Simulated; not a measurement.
# NaGeH (singlet): from Hartree-Fock to the top rungs at distance Ge1–Na2 = 7.916 Å, 6-31G

Aim: climb from Hartree-Fock through coupled cluster and multireference methods for NaGeH (singlet) at one geometry and basis, and see what each rung misses.

Method: 6-31G, core rule «outside noble gas», up to 19 orbitals frozen; program: unnamed code, Gaussian basis.

To be run: UHF; CCSD(T) on RHF; CCSD(T) on UHF; BCCD(T) on RHF; CISD; CCSDT(Q) on RHF; CCSDT(Q) on UHF; CCSDTQ on RHF; CASSCF and MRCISD+Q, 2 electrons in 2 orbitals; CASSCF and NEVPT2, 2 electrons in 2 orbitals; Full CI.

38 further runs of the same task are left out: 23 for a known fault of the program, 14 that didn't finish, 1 set aside as unsound or not needed. Runs told in other sessions of the task aren't counted.

### Step 1. What is computed

The geometry derives from a PBE0/def2-TZVP stationary point (not a proven minimum). One bond is set to the value named and the two fragments are kept rigid. No spin-orbit coupling is included. The filled d shell of Ge may be among the frozen orbitals whatever the setting's name suggests.

3 atoms, charge 0, spin multiplicity 1.

Atoms are counted from 1 here; the program's logs count them from 0.

Bond lengths: Ge1–H3 1.609 Å.

### Step 2. UHF

Contents of in.yaml:

```yaml
crystal:
  periodic: [false, false, false]
  atoms:
    - {symbol: Ge, position_ang: [0.000000, -0.574220, 2.669758]}
    - {symbol: Na, position_ang: [0.000000, -0.457827, -5.245386]}
    - {symbol: H, position_ang: [0.000000, 1.032047, 2.575628]}
basis:
  gaussian: {orbitals: 6-31G}
magnetization: {spin_polarized: true, initial_magnetization: 0}
hamiltonian: {xc: hf}
output: {orbitals: {seedname: orbitals}}
```

Command:

```console
> dft run in.yaml --threads 1 --pin off --events-out ev --progress --plain --max-ram 2393MiB
```

After this run come: CCSD(T) on RHF; CCSD(T) on UHF; BCCD(T) on RHF; CISD; CCSDT(Q) on RHF; CCSDT(Q) on UHF; CCSDTQ on RHF; CASSCF and MRCISD+Q, 2 electrons in 2 orbitals; CASSCF and NEVPT2, 2 electrons in 2 orbitals; Full CI.

**Question.** What will the summary of the whole plan be? Wanted: FCI from the RHF energy; RMP2 from FCI; UMP2 from FCI; RCCSD from FCI; RCCSD(T) from FCI; UCCSD(T) from FCI; RCCSDT(Q) from FCI; UCCSDT(Q) from FCI; NEVPT2 pair from FCI.

As calculated:

```
                         quantity                                                                                       value
          FCI from the RHF energy                                                                                  -3.7407 eV
                    RMP2 from FCI                                                                             +26.08 kcal/mol
                    UMP2 from FCI                                                                              +9.35 kcal/mol
                   RCCSD from FCI                                                                              +2.17 kcal/mol
                RCCSD(T) from FCI                                                                              -1.73 kcal/mol
                UCCSD(T) from FCI                                                                              +0.06 kcal/mol
               RCCSDT(Q) from FCI                                                                              -0.04 kcal/mol
               UCCSDT(Q) from FCI                                                                              -0.03 kcal/mol
             NEVPT2 pair from FCI                                                                              +9.29 kcal/mol
           MRCISD+Q pair from FCI                                                                              -0.48 kcal/mol
levels within 1 kcal/mol (43 meV)  UCCSD, UCCSD(T), RCCSDT, UCCSDT, RCCSDT(Q), UCCSDT(Q), RCCSDTQ, MRCISD pair, MRCISD+Q pair
                    T1 diagnostic                                                                                       0.104
   effectively unpaired electrons                                                                                        2.02
```

**Reading.** RCCSD(T) lands -1.73 kcal/mol from the yardstick (2.0 % of the correlation energy). CCSD(T) misses by -1.73 kcal/mol on the restricted determinant and by +0.06 kcal/mol on the unrestricted one; the two need not hold the same state or core. RCCSD(T), BCCD(T), MRCISD+Q pair fall below full CI, which methods that aren't variational can do. The occupations show strong static correlation (2.0 unpaired electrons where one determinant has 0). Coupled cluster on one determinant still stays close here. Of the multireference levels listed MRCISD+Q pair comes nearest in total energy (-0.48 kcal/mol), which doesn't show that its space is the better one. These misses are within one basis, not against nature.

Time and hardware: 11 timed runs behind this (inputs of 3 atoms) took 1.3 to 19 s of wall time each (median 4.2 s), on one thread of Intel Xeon Platinum 8581C. Among them: BCCD(T)/6-31G, 4.2 s; CCSD(T)/6-31G (2 runs), 4.2 to 12 s each; CCSDT(Q)/6-31G (2 runs), 7 to 19 s each; CCSDTQ/6-31G, 17 s. Each time covers all that its run computed. The hosts were shared with other jobs. The program was a development build.
